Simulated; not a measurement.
# Ga: one candidate structure, part 2 of 3

Aim: relax Ga from this start, alpha-boron type (R-3m, No. 166), and see where it ends.

DFT PBE, scalar-relativistic, plane waves, PAW. The steps go on from the part before.

### Step 3. Rough relaxation on the coarse mesh

The input, input.yaml:

```yaml
crystal:
  lattice:
    - [3.4609644385, 1.9981887503, 5.9023362359]
    - [-3.4609644385, 1.9981887503, 5.9023362359]
    - [0.0, -3.9963775004, 5.9023362359]
  atoms:
    - { symbol: Ga, position: [0.01019, 0.65361, 0.01019] }
    - { symbol: Ga, position: [0.01019, 0.01019, 0.65361] }
    - { symbol: Ga, position: [0.65361, 0.01019, 0.01019] }
    - { symbol: Ga, position: [0.98981, 0.34639, 0.98981] }
    - { symbol: Ga, position: [0.34639, 0.98981, 0.98981] }
    - { symbol: Ga, position: [0.98981, 0.98981, 0.34639] }
    - { symbol: Ga, position: [0.22118, 0.6306, 0.22118] }
    - { symbol: Ga, position: [0.22118, 0.22118, 0.6306] }
    - { symbol: Ga, position: [0.6306, 0.22118, 0.22118] }
    - { symbol: Ga, position: [0.77882, 0.3694, 0.77882] }
    - { symbol: Ga, position: [0.3694, 0.77882, 0.77882] }
    - { symbol: Ga, position: [0.77882, 0.77882, 0.3694] }
basis:
  ecutwfc: 420
kpoints:
  mp_grid: { grid: [3, 3, 3] }
hamiltonian:
  xc: pbe
scf:
  occupations: { method: gaussian, width: 0.1 }
  lower_state_search: "off"
output:
  forces: true
  stress: true
  eigenvalues: true
relax:
  adjacent_minimum: "off"
  f_tol: 0.04
  max_steps: 70
  cell: { stress_tol: 0.4 }
```

Output:

```text
Warning: RAYON_NUM_THREADS=1 ignored (pool sized by the plan → 1); use --threads N
Engine: dft, x86_64-unknown-linux-gnu
Pseudopotentials: kind: paw
Pseudopotential: Ga, paw, valence charge 13, recommended cutoff 420 eV (normal), Ga.paw
Functional definition: PBE
  parameter kappa = 0.804
  parameter beta = 0.06672455060314922
  exchange = pbe_x(kappa = kappa, mu = beta*pi^2/3)
  correlation = pbe_c(beta = beta)
Crystal: 12 atoms, lattice volume = 244.911 Å³
Basis set: ecut = 420 eV, 4789 PW (Γ), exchange–correlation on 96×96×96 points (8 copies of the dense FFT grid, shifted against one another)
Bands: 94, of which v1, the nominal top of the filled ones, is band 78 counted from 1 (77 counted from 0)
Symmetry: 12 space group operations
Space group: R-3m (ITA 166), of the structure as read, at distance tolerance 6.3e-5 Å
k-points: 6 of 27
Non-local potential: Ga, projectors of the file, l = 0: 2, l = 1: 2, l = 2: 3, l = 3: 1
PAW form: soft (Blöchl's): semilocal exchange-correlation on the pseudo side does not see the compensation charge
PAW one-centre angular grid: Ga, 590 points (default); XC on 64 Gauss nodes
Initial density: superposition of atomic densities (neutral atoms: chi_scale 0, normalization atom), corrected by the library's trained network
Initial wavefunctions: pseudopotential atomic-orbital guess
Functional: x = pbe(κ = 0.804, μ = 0.2195149727645171), c = pbe(β = 0.06672455060314922)
SCF iter   1: F=—  HF=-45394.320593 eV  |F-HF|=—  |Δ(HF+E_count)|=         —  Δρ=3.39e-3  dr2=1.29e-1  ethr=1.77e-3  ⟨swp⟩=5.3  Hψ=1933  notcnv=0  defer=6
preconditioner: auto → LDOS  [insulator: Δε(μ)=0.288 eV  Ē_g=16.102 eV  σ=0.100 eV  W_gap=0.50  n_scr=58 (ndim 8)  ℏωp=29.6 eV  f_vac=0.108  D(μ)=2.51/eV (n_scr^D=14)  ε∞_Penn≈4.4  β→1.0]
SCF iter   2: F=—  HF=-45394.301860 eV  |F-HF|=—  |Δ(HF+E_count)|=   1.87e-2  Δρ=2.66e-3  dr2=6.22e-2  ethr=8.30e-5  ⟨swp⟩=2.7  Hψ=1125  notcnv=0  defer=55
SCF iter   3: F=—  HF=-45394.286056 eV  |F-HF|=—  |Δ(HF+E_count)|=   1.58e-2  Δρ=5.01e-4  dr2=1.21e-3  ethr=3.99e-5  ⟨swp⟩=3.0  Hψ=1018  notcnv=0  defer=55
SCF iter   4: F=—  HF=-45394.285791 eV  |F-HF|=—  |Δ(HF+E_count)|=   2.65e-4  Δρ=2.04e-4  dr2=1.81e-4  ethr=7.78e-7  ⟨swp⟩=2.0  Hψ=977  notcnv=0  defer=55
SCF iter   5: F=—  HF=-45394.285765 eV  |F-HF|=—  |Δ(HF+E_count)|=   2.56e-5  Δρ=5.15e-5  dr2=5.32e-6  ethr=1.16e-7  ⟨swp⟩=2.0  Hψ=977  notcnv=0  defer=55
SCF iter   6: F=—  HF=-45394.285724 eV  |F-HF|=—  |Δ(HF+E_count)|=   4.12e-5  Δρ=1.78e-5  dr2=7.04e-7  ethr=3.41e-9  ⟨swp⟩=2.0  Hψ=1014  notcnv=0  defer=55
SCF iter   7: F=-45394.285724 eV  HF=-45394.285724 eV  |F-HF|=2.80e-8  |Δ(HF+E_count)|=   3.45e-7  Δρ=7.02e-6  dr2=5.54e-8  ethr=6.41e-11  ⟨swp⟩=11.3  Hψ=3011  notcnv=0
SCF 1 converged in 7 iterations: F = -45394.285724 eV  dr2 = 5.54e-8
relax step   1: F+E_penalty+E_count = -45394.28572439 eV  Δ(F+E_penalty+E_count) = +0.000e0 eV  max|allowed force component| = 1.683e0 eV/Å  Δτ_max = 0.0000 Å  P = +9.497 GPa  Ω = 244.911 Å³  (7 SCF iters, dr2 threshold 1.00e-7 eV, accepted)
Crystal: 12 atoms, lattice volume = 257.312 Å³
Basis set: ecut = 420 eV, 5067 PW (Γ), exchange–correlation on 96×96×96 points (8 copies of the dense FFT grid, shifted against one another)
Initial density: handed on by an earlier stage of this run
Initial wavefunctions: those handed on with the density
iter 1 solved again at ethr=1.03e-4 eV; its pass at ethr=3.10e-3 eV (dr2=1.60e-1 eV) is discarded
SCF iter   1: F=—  HF=-45395.498167 eV  |F-HF|=—  |Δ(HF+E_count)|=         —  Δρ=7.39e-3  dr2=1.63e-1  ethr=1.03e-4  ⟨swp⟩=2.3  Hψ=2455  notcnv=0
preconditioner: auto → LDOS  [insulator: Δε(μ)=0.339 eV  Ē_g=15.856 eV  σ=0.100 eV  W_gap=0.54  n_scr=64 (ndim 8)  ℏωp=28.9 eV  f_vac=0.107  D(μ)=3.01/eV (n_scr^D=14)  ε∞_Penn≈4.3  β→1.0]
SCF iter   2: F=—  HF=-45395.523899 eV  |F-HF|=—  |Δ(HF+E_count)|=   2.57e-2  Δρ=5.11e-3  dr2=1.95e-1  ethr=1.03e-4  ⟨swp⟩=3.3  Hψ=1336  notcnv=0  defer=2
SCF iter   3: F=—  HF=-45395.466047 eV  |F-HF|=—  |Δ(HF+E_count)|=   5.79e-2  Δρ=8.37e-4  dr2=1.53e-3  ethr=1.03e-4  ⟨swp⟩=2.0  Hψ=1135  notcnv=0  defer=35
SCF iter   4: F=—  HF=-45395.466231 eV  |F-HF|=—  |Δ(HF+E_count)|=   1.84e-4  Δρ=2.11e-4  dr2=8.71e-5  ethr=9.81e-7  ⟨swp⟩=2.0  Hψ=1029  notcnv=0  defer=43
SCF iter   5: F=—  HF=-45395.466162 eV  |F-HF|=—  |Δ(HF+E_count)|=   6.90e-5  Δρ=9.46e-5  dr2=2.20e-5  ethr=5.58e-8  ⟨swp⟩=2.0  Hψ=980  notcnv=0  defer=43
SCF iter   6: F=—  HF=-45395.466155 eV  |F-HF|=—  |Δ(HF+E_count)|=   6.94e-6  Δρ=3.87e-5  dr2=5.59e-6  ethr=1.41e-8  ⟨swp⟩=2.0  Hψ=980  notcnv=0  defer=43
SCF iter   7: F=-45395.466154 eV  HF=-45395.466154 eV  |F-HF|=2.11e-7  |Δ(HF+E_count)|=   9.50e-7  Δρ=1.21e-5  dr2=3.39e-7  ethr=7.69e-10  ⟨swp⟩=9.0  Hψ=2951  notcnv=0
SCF 2 converged in 7 iterations: F = -45395.466154 eV  dr2 = 3.39e-7
relax step   2: F+E_penalty+E_count = -45395.46615423 eV  Δ(F+E_penalty+E_count) = -1.180e0 eV  max|allowed force component| = 3.486e-1 eV/Å  Δτ_max = 0.0932 Å  P = +3.543 GPa  Ω = 257.312 Å³  energy of the carried Pulay correction = -3.560e-3 eV  (7 SCF iters, dr2 threshold 1.20e-6 eV, accepted)
Crystal: 12 atoms, lattice volume = 268.200 Å³
Basis set: ecut = 420 eV, 5223 PW (Γ), exchange–correlation on 96×96×96 points (8 copies of the dense FFT grid, shifted against one another)
iter 1 solved again at ethr=1.34e-5 eV; its pass at ethr=3.10e-3 eV (dr2=2.09e-2 eV) is discarded
SCF iter   1: F=—  HF=-45395.659820 eV  |F-HF|=—  |Δ(HF+E_count)|=         —  Δρ=2.50e-3  dr2=2.17e-2  ethr=1.34e-5  ⟨swp⟩=2.5  Hψ=2986  notcnv=0
preconditioner: auto → LDOS  [insulator: Δε(μ)=0.328 eV  Ē_g=15.661 eV  σ=0.100 eV  W_gap=0.53  n_scr=64 (ndim 8)  ℏωp=28.3 eV  f_vac=0.108  D(μ)=2.98/eV (n_scr^D=14)  ε∞_Penn≈4.3  β→1.0]
SCF iter   2: F=—  HF=-45395.662501 eV  |F-HF|=—  |Δ(HF+E_count)|=   2.68e-3  Δρ=1.71e-3  dr2=2.07e-2  ethr=1.34e-5  ⟨swp⟩=2.0  Hψ=1125  notcnv=0
SCF iter   3: F=—  HF=-45395.656288 eV  |F-HF|=—  |Δ(HF+E_count)|=   6.21e-3  Δρ=3.96e-4  dr2=8.96e-4  ethr=1.33e-5  ⟨swp⟩=2.0  Hψ=1031  notcnv=0
SCF iter   4: F=—  HF=-45395.656055 eV  |F-HF|=—  |Δ(HF+E_count)|=   2.33e-4  Δρ=8.85e-5  dr2=2.73e-5  ethr=5.74e-7  ⟨swp⟩=2.0  Hψ=1030  notcnv=0
SCF iter   5: F=—  HF=-45395.656056 eV  |F-HF|=—  |Δ(HF+E_count)|=   5.57e-7  Δρ=3.71e-5  dr2=2.95e-6  ethr=1.75e-8  ⟨swp⟩=2.0  Hψ=1031  notcnv=0
SCF iter   6: F=-45395.656055 eV  HF=-45395.656055 eV  |F-HF|=6.93e-8  |Δ(HF+E_count)|=   6.04e-7  Δρ=1.13e-5  dr2=2.46e-7  ethr=7.69e-10  ⟨swp⟩=9.7  Hψ=3218  notcnv=0
SCF 3 converged in 6 iterations: F = -45395.656055 eV  dr2 = 2.46e-7
relax step   3: F+E_penalty+E_count = -45395.65605503 eV  Δ(F+E_penalty+E_count) = -1.899e-1 eV  max|allowed force component| = 1.298e-1 eV/Å  Δτ_max = 0.0205 Å  P = +0.903 GPa  Ω = 268.200 Å³  energy of the carried Pulay correction = -6.544e-3 eV  (6 SCF iters, dr2 threshold 1.20e-6 eV, accepted)
[... 11 lines left out ...]
relax step   4: F+E_penalty+E_count = -45395.66395709 eV  Δ(F+E_penalty+E_count) = -7.902e-3 eV  max|allowed force component| = 4.556e-2 eV/Å  Δτ_max = 0.0335 Å  P = -0.024 GPa  Ω = 272.370 Å³  energy of the carried Pulay correction = -7.654e-3 eV  (6 SCF iters, dr2 threshold 1.20e-6 eV, accepted)
[... 10 lines left out ...]
relax step   5: F+E_penalty+E_count = -45395.67615859 eV  Δ(F+E_penalty+E_count) = -1.220e-2 eV  max|allowed force component| = 2.796e-2 eV/Å  Δτ_max = 0.0143 Å  P = -0.025 GPa  Ω = 272.586 Å³  energy of the carried Pulay correction = -7.711e-3 eV  (5 SCF iters, dr2 threshold 1.20e-6 eV, accepted)
Basis set: ecut = 420 eV, 5337 PW (Γ), exchange–correlation on 100×100×100 points (8 copies of the dense FFT grid, shifted against one another)
Initial wavefunctions: pseudopotential atomic-orbital guess (no wavefunctions were taken with the density)
iter 1 solved again at ethr=4.42e-7 eV; its pass at ethr=3.10e-3 eV (dr2=6.90e-4 eV) is discarded
SCF iter   1: F=—  HF=-45395.610227 eV  |F-HF|=—  |Δ(HF+E_count)|=         —  Δρ=1.28e-3  dr2=1.89e-4  ethr=4.42e-7  ⟨swp⟩=2.2  Hψ=3116  notcnv=0
preconditioner: auto → LDOS  [insulator: Δε(μ)=0.324 eV  Ē_g=15.574 eV  σ=0.100 eV  W_gap=0.51  n_scr=64 (ndim 8)  ℏωp=28.1 eV  f_vac=0.105  D(μ)=2.74/eV (n_scr^D=14)  ε∞_Penn≈4.3  β→1.0]
SCF iter   2: F=—  HF=-45395.683411 eV  |F-HF|=—  |Δ(HF+E_count)|=   7.32e-2  Δρ=1.26e-4  dr2=1.64e-4  ethr=1.21e-7  ⟨swp⟩=3.2  Hψ=1102  notcnv=0
SCF iter   3: F=—  HF=-45395.683082 eV  |F-HF|=—  |Δ(HF+E_count)|=   3.29e-4  Δρ=9.40e-5  dr2=1.94e-5  ethr=1.05e-7  ⟨swp⟩=3.0  Hψ=1062  notcnv=0
SCF iter   4: F=—  HF=-45395.683347 eV  |F-HF|=—  |Δ(HF+E_count)|=   2.64e-4  Δρ=4.10e-5  dr2=7.77e-6  ethr=1.24e-8  ⟨swp⟩=2.0  Hψ=1032  notcnv=0
SCF iter   5: F=—  HF=-45395.683349 eV  |F-HF|=—  |Δ(HF+E_count)|=   2.63e-6  Δρ=1.57e-5  dr2=1.16e-6  ethr=4.98e-9  ⟨swp⟩=3.0  Hψ=1059  notcnv=0
SCF iter   6: F=—  HF=-45395.683354 eV  |F-HF|=—  |Δ(HF+E_count)|=   5.06e-6  Δρ=3.31e-6  dr2=2.34e-8  ethr=7.47e-10  ⟨swp⟩=3.0  Hψ=1061  notcnv=0
SCF iter   7: F=-45395.683355 eV  HF=-45395.683355 eV  |F-HF|=4.58e-9  |Δ(HF+E_count)|=   2.52e-7  Δρ=9.45e-7  dr2=2.25e-9  ethr=4.92e-12  ⟨swp⟩=6.0  Hψ=2366  notcnv=0
SCF 6 converged in 7 iterations: F = -45395.683355 eV  dr2 = 2.25e-9
relax step   6: F+E_penalty+E_count = -45395.68335451 eV  Δ(F+E_penalty+E_count) = -7.196e-3 eV  max|allowed force component| = 2.841e-2 eV/Å  Δτ_max = 0.0000 Å  P = -0.025 GPa  Ω = 272.586 Å³  stress off target by 4.32e-2 GPa  SCF on the basis re-selected at this cell (its energy is not comparable with the rows above)  (7 SCF iters)
basis re-selected at this cell: Δ(F+E_penalty+E_count) = -7.196e-3 eV, ΔP = +0.000 GPa vs the last step (what re-selecting the basis moved, of the pressure what is left beyond the Pulay correction that the steps carried, after the strain that the cell walked since its last selection, with what the two solves' SCF thresholds leave and, on support functions, any second-order correction that the steps lacked; it is no measure of the basis error at this ecutwfc). The dense FFT grid was sized anew with the basis: this SCF ran on 50×50×50 points, the steps before it on 48×48×48, so part of this shift can come from that change (see relax.cell in the input reference). This SCF's stress stands 4.32e-2 GPa from its target on what of the cell is left free (relax.cell.stress_tol is 4.00e-1 GPa) and its largest allowed force component is 2.84e-2 eV/Å (relax.f_tol is 4.00e-2 eV/Å): within both
SCF converged after 7 iterations
Free energy (F): -45395.683355 eV
Harris-Foulkes:  -45395.683355 eV  (|F-HF|=4.58e-9)
Internal energy: -45395.669560 eV  (E = F + TS)
E sigma→0 (E₀):  -45395.676457 eV
Entropy (-TS):   -0.013794 eV (-1.150 meV/atom)
Fermi energy:    7.166462 eV
--- Per-component energies (eV) ---
  E_band       = -818.725457
  E_kinetic    = 1380.113155
  E_local      = -25970.682204  (includes V_loc(G=0)·N_el)
  E_nonlocal   = 5073.760468
  E_hartree    = 12141.697781
  E_xc         = -828.810748
  E_vxc        = -694.141111  (∫ρ·V_xc dr)
  E_paw        = -23840.176330  (= ΣΔE_a)
  E_vpaw       = -4891.166032  (= ΣTr[D̂ρ^β])
  E_aug_tail   = -0.001335  (compensation charges beyond the density's cutoff)
  E_ewald      = -13351.570347
  E_smearing   = -0.013794  (= −TS)
  E_closure    = -0.000000  (closes the sum)
  Σ components = -45395.683355   (vs F -45395.683355, Δ=0.00e0)
--- Forces (eV/Å), atoms counted from 1 ---
  atom   1  Ga     0.00738247    -0.00426227    -0.02841024
  atom   2  Ga    -0.00000000     0.00852454    -0.02841024
  atom   3  Ga    -0.00738247    -0.00426227    -0.02841024
  atom   4  Ga    -0.00738247     0.00426227     0.02841024
  atom   5  Ga     0.00738247     0.00426227     0.02841024
  atom   6  Ga     0.00000000    -0.00852454     0.02841024
  atom   7  Ga    -0.00265953     0.00153548    -0.00534081
  atom   8  Ga    -0.00000000    -0.00307096    -0.00534081
  atom   9  Ga     0.00265953     0.00153548    -0.00534081
  atom  10  Ga     0.00265953    -0.00153548     0.00534081
  atom  11  Ga    -0.00265953    -0.00153548     0.00534081
  atom  12  Ga     0.00000000     0.00307096     0.00534081
  max |Σ_I F_I| component: 2.86e-17 eV/Å
--- Stress (GPa, compression-positive) ---
       -0.043238       0.000000       0.000000
        0.000000      -0.043238       0.000000
        0.000000       0.000000       0.011357
  P = ⅓ Tr σ = -0.0250 GPa (-0.250 kbar)
--- Band table (eV; the first three rows and the last of 6) ---
  k-point 0: bands = ["-8.0347", "-7.9974", "-7.9974", "-7.9565", "-7.9346", "-7.9346", "-7.9250", "-7.8904", "-7.8902", "-7.8902", "-7.8856", "-7.8856", "-7.8721", "-7.8413", "-7.8413", "-7.8302", "-7.8221", "-7.8160", "-7.7854", "-7.7854", "-7.7711", "-7.7711", "-7.7568", "-7.7568", "-7.7486", "-7.7341", "-7.7056", "-7.7056", "-7.6866", "-7.6713", "-7.6713", "-7.6610", "-7.6610", "-7.6487", "-7.5927", "-7.5927", "-7.5844", "-7.5844", "-7.5410", "-7.5388", "-7.5388", "-7.5185", "-7.4707", "-7.4683", "-7.4683", "-7.4663", "-7.4402", "-7.4402", "-7.4153", "-7.4153", "-7.3999", "-7.3999", "-7.3897", "-7.3611", "-7.3519", "-7.3033", "-7.2903", "-7.2903", "-7.2568", "-7.2568", "-3.4724", "-0.2447", "-0.0439", "-0.0439", "0.2997", "1.1044", "1.1044", "1.4798", "1.8194", "1.8194", "3.1164", "4.5650", "5.1356", "5.1356", "6.6996", "6.8449", "6.8449", "7.3852", "7.3852", "8.0032", "8.4662", "9.9563", "9.9563", "10.1380", "10.1380", "10.6987", "11.6311", "11.6311", "11.7635", "12.4051", "12.7780", "12.8111", "12.8111", "13.1944"]
  k-point 1: bands = ["-8.0357", "-8.0102", "-8.0006", "-7.9682", "-7.9494", "-7.9271", "-7.9231", "-7.9042", "-7.8864", "-7.8863", "-7.8747", "-7.8719", "-7.8630", "-7.8574", "-7.8447", "-7.8247", "-7.8048", "-7.7979", "-7.7899", "-7.7825", "-7.7736", "-7.7561", "-7.7526", "-7.7494", "-7.7363", "-7.7322", "-7.7066", "-7.7040", "-7.6908", "-7.6846", "-7.6719", "-7.6549", "-7.6464", "-7.6337", "-7.6072", "-7.5992", "-7.5983", "-7.5963", "-7.5708", "-7.5454", "-7.5167", "-7.5086", "-7.4974", "-7.4897", "-7.4798", "-7.4437", "-7.4337", "-7.4171", "-7.4064", "-7.4054", "-7.3958", "-7.3902", "-7.3659", "-7.3543", "-7.3496", "-7.3245", "-7.3229", "-7.2926", "-7.2790", "-7.2557", "-3.0765", "-1.5226", "-0.5127", "-0.3396", "0.3337", "1.1489", "1.2501", "1.7491", "2.5717", "3.6075", "4.3038", "4.3769", "4.8690", "5.4513", "5.8373", "6.1088", "6.4177", "7.1693", "7.8247", "7.8394", "8.2179", "9.2203", "9.3754", "9.9474", "10.0749", "10.1376", "10.6740", "11.0134", "11.3608", "11.6297", "11.7956", "11.9861", "12.2931", "12.6451"]
  k-point 2: bands = ["-8.0318", "-8.0141", "-7.9965", "-7.9587", "-7.9574", "-7.9352", "-7.9229", "-7.8972", "-7.8866", "-7.8858", "-7.8788", "-7.8688", "-7.8604", "-7.8582", "-7.8562", "-7.8195", "-7.8016", "-7.7980", "-7.7927", "-7.7767", "-7.7672", "-7.7651", "-7.7646", "-7.7560", "-7.7444", "-7.7227", "-7.7139", "-7.6999", "-7.6951", "-7.6696", "-7.6632", "-7.6632", "-7.6520", "-7.6225", "-7.6020", "-7.6014", "-7.5916", "-7.5825", "-7.5750", "-7.5468", "-7.5224", "-7.5195", "-7.5055", "-7.5025", "-7.4694", "-7.4364", "-7.4284", "-7.4220", "-7.4063", "-7.4010", "-7.3959", "-7.3919", "-7.3604", "-7.3524", "-7.3451", "-7.3223", "-7.3184", "-7.3079", "-7.2793", "-7.2593", "-2.9779", "-1.3540", "-0.9469", "-0.6600", "0.1591", "0.9241", "2.2600", "2.2720", "2.7038", "3.5130", "4.1697", "4.4562", "4.8012", "5.6411", "5.7977", "5.8562", "6.0146", "6.2826", "7.5952", "8.1838", "8.7084", "9.2120", "9.4020", "9.7005", "10.1221", "10.4717", "10.9365", "10.9702", "11.2481", "11.3721", "11.7008", "11.7636", "12.3038", "12.4200"]
  k-point 5: bands = ["-8.0336", "-8.0124", "-7.9899", "-7.9673", "-7.9553", "-7.9296", "-7.9119", "-7.9031", "-7.8912", "-7.8850", "-7.8831", "-7.8740", "-7.8569", "-7.8525", "-7.8462", "-7.8306", "-7.8109", "-7.8058", "-7.7930", "-7.7845", "-7.7774", "-7.7622", "-7.7586", "-7.7523", "-7.7411", "-7.7181", "-7.7178", "-7.6962", "-7.6925", "-7.6714", "-7.6640", "-7.6575", "-7.6555", "-7.6109", "-7.6009", "-7.5979", "-7.5885", "-7.5879", "-7.5730", "-7.5503", "-7.5367", "-7.5270", "-7.5047", "-7.4949", "-7.4581", "-7.4402", "-7.4237", "-7.4235", "-7.4003", "-7.3990", "-7.3858", "-7.3857", "-7.3744", "-7.3511", "-7.3442", "-7.3301", "-7.3231", "-7.3061", "-7.2837", "-7.2592", "-2.7793", "-1.6139", "-1.3578", "-0.6055", "0.2535", "2.0319", "2.0746", "2.3795", "2.4821", "2.7255", "3.9598", "4.5789", "5.2536", "5.6089", "5.8175", "6.0488", "6.7792", "6.8129", "7.3188", "7.8639", "8.5173", "8.5345", "9.1322", "9.1526", "9.3917", "9.9810", "10.3270", "10.8810", "10.9268", "11.5223", "11.8034", "12.4178", "12.8107", "12.9031"]
--- Relaxed structure (5 steps of the walk, 5 accepted, 1 SCFs on fresh bases) ---
  F+E_penalty+E_count = -45395.68335451 eV   max|allowed force component| = 2.841e-2 eV/Å   (the final SCF, on the basis selected at the relaxed cell)
  cell:  # Å, volume = 272.5855 Å³
    - [3.5606653589229995, 2.0557511035034204, 6.206544318062627]
    - [-3.5606653589229995, 2.0557511035034204, 6.206544318062627]
    - [-1.4314358835132122e-33, -4.111502206901687, 6.206544318097456]
  atoms:
    - { symbol: Ga, position: [0.01840395030322059, 0.642929360418949, 0.018403950303220534] }
    - { symbol: Ga, position: [0.01840395030322048, 0.01840395030322048, 0.642929360418949] }
    - { symbol: Ga, position: [0.642929360418949, 0.01840395030322059, 0.018403950303220534] }
    - { symbol: Ga, position: [0.9815960496967793, 0.35707063958105095, 0.9815960496967794] }
    - { symbol: Ga, position: [0.35707063958105095, 0.9815960496967793, 0.9815960496967794] }
    - { symbol: Ga, position: [0.9815960496967792, 0.9815960496967792, 0.35707063958105073] }
    - { symbol: Ga, position: [0.2326990016862287, 0.615935569494025, 0.23269900168622876] }
    - { symbol: Ga, position: [0.2326990016862286, 0.2326990016862286, 0.6159355694940252] }
    - { symbol: Ga, position: [0.615935569494025, 0.2326990016862287, 0.23269900168622876] }
    - { symbol: Ga, position: [0.7673009983137711, 0.38406443050597483, 0.7673009983137712] }
    - { symbol: Ga, position: [0.38406443050597483, 0.7673009983137711, 0.7673009983137712] }
    - { symbol: Ga, position: [0.7673009983137712, 0.7673009983137712, 0.38406443050597494] }
```

It took 49 s on 1 thread of an x86-64 CPU, shared host; peak memory 0.64 GiB.

Relaxation path:

| step | E - E(step 1) (eV/cell) | largest force component (eV/Å) | pressure (GPa) | volume (Å³) |
| --- | --- | --- | --- | --- |
| 1 | 0.0000 | 1.6834 | 9.50 | 244.91 |
| 2 | -1.1804 | 0.3486 | 3.54 | 257.31 |
| 3 | -1.3703 | 0.1298 | 0.90 | 268.20 |
| 4 | -1.3782 | 0.0456 | -0.02 | 272.37 |
| 5 | -1.3904 | 0.0280 | -0.03 | 272.59 |
| 6 | -1.3976 | 0.0284 | -0.03 | 272.59 |

Step 1 is the start. Step 6 repeats the geometry before it on a plane-wave basis chosen anew for that cell, so its energy need not be comparable with the rows above.

Lengths and angles in the start's conventional setting:

|  | before | after | change |
| --- | --- | --- | --- |
| a (Å) | 6.922 | 7.121 | +2.9 % |
| b (Å) | 6.922 | 7.121 | +2.9 % |
| c (Å) | 17.707 | 18.620 | +5.2 % |
| volume (Å³/atom) | 20.41 | 22.72 | +11.3 % |
| shortest distance (Å) | 2.352 | 2.455 | +4.4 % |
| space group (0.01 Å) | R-3m | R-3m | same |

The run keeps the 12 symmetry operations of the start, so it could not have lowered the symmetry.

[end of part 2 of 3]
